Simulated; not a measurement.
# RuCO (singlet): the correlation ladder at a displaced geometry (v2), def2-SVP

One table from this session's results is given with a row withheld; the runs are named, their logs left out.

Program: an electronic-structure code, Gaussian basis. Level of theory: def2-SVP, core rule «outside noble gas», up to 6 orbitals frozen. These are calculated values, not measurements.

The runs, in order: UHF; CCSD(T) on RHF; CCSD(T) on UHF; CISD; CCSDT(Q) on RHF; CASSCF and NEVPT2, 8 electrons in 8 orbitals.

7 further runs of the same task are left out: 3 that didn't finish, 4 set aside as unsound or not needed. Runs told in other sessions of the task aren't counted.

### What is computed

The geometry is a PBE0/def2-TZVP stationary point (not a proven minimum) with its atoms shifted at random (size 0.100 Å). No spin-orbit coupling is included. Elements past krypton take def2 core potentials.

3 atoms, charge 0, spin multiplicity 1.

Atoms are counted from 1 here; the program's logs count them from 0.

Bond lengths: Ru1–C2 1.756 Å, C2–O3 1.175 Å. Angles: Ru1–C2–O3 170.7°.

The first run:

Input file in.yaml:

```yaml
crystal:
  periodic: [false, false, false]
  atoms:
    - {symbol: Ru, position_ang: [0.084376, 0.005225, 1.556131]}
    - {symbol: C, position_ang: [-0.080498, 0.013599, -0.191875]}
    - {symbol: O, position_ang: [-0.003878, -0.018825, -1.364256]}
basis:
  gaussian: {orbitals: def2-SVP}
magnetization: {spin_polarized: true, initial_magnetization: 0}
hamiltonian: {xc: hf}
output: {orbitals: {seedname: orbitals}}
```

The run is started by

```bash
dft run in.yaml --threads 1 --pin off --events-out ev --progress --plain --max-ram 2393MiB
```

Steps of the session up to this table: UHF; CCSD(T) on RHF; CCSD(T) on UHF; CISD; CCSDT(Q) on RHF; CASSCF and NEVPT2, 8 electrons in 8 orbitals.

One of the session's tables, all rows but one given; the rest of the session is left out.

It belongs to the step «Misses and costs». 

| method | from RCCSDT(Q) (kJ/mol) |
| --- | --- |
| UHF | +1357.1 |
| RMP2 | +114.3 |
| UMP2 | +8.3 |
| RCCSD | ? |
| UCCSD | +33.3 |
| RCCSD(T) | +39.2 |
| UCCSD(T) | -43.4 |
| RCCSDT | +18.9 |
| RCCSDT(Q) | 0 |

Estimate the missing values for RCCSD.

**Answer.** from RCCSDT(Q) (kJ/mol): +129.5. In the column «from RCCSDT(Q) (kJ/mol)» it lies between RMP2 (+114.3) and UHF (+1357.1).

Not comparable, so not listed: CISD (they don't share determinant, frozen orbitals or solution with the rows shown, or repeat one).

Left out of the table: CASSCF frontier, NEVPT2 frontier (the active space lost an orbital or holds another state than full CI finds).

Limits of these values: The determinant of HF (⟨S²⟩ 1.01) is far from a pure spin state, so its energy mixes those of several spin states; that is harmless only where they are near-degenerate. The determinant of CCSD(T) (⟨S²⟩ 1.01) is far from a pure spin state, so its energy mixes those of several spin states; high orders of coupled cluster remove much of that, low ones don't. Left out of the table: RHF (another determinant or state than the rows shown). The program flags UCCSD(T) as in doubt, so read those rows with care; the flags are large orbital response, other amplitudes. Warnings: restricted reference is unstable; spin contamination; coupled cluster took another determinant than the lowest; large T1 diagnostic. Restricted and unrestricted rows rest on different reference determinants; a gap between their highest levels can come from leftover correlation error, from unlike frozen cores or from another state. Warnings in the runs' records: large orbital response, passed over end.

Timing: 6 timed runs behind this (inputs of 3 atoms) took 6 to 93 s of wall time each (median 20 s), on one thread of Intel Xeon 6975P-C. Among them: CCSD(T)/def2-SVP (2 runs), 13 to 93 s each; CCSDT(Q)/def2-SVP, 66 s. This isn't a like-for-like benchmark. The hosts were shared, so the times are rough. The program was a development build.
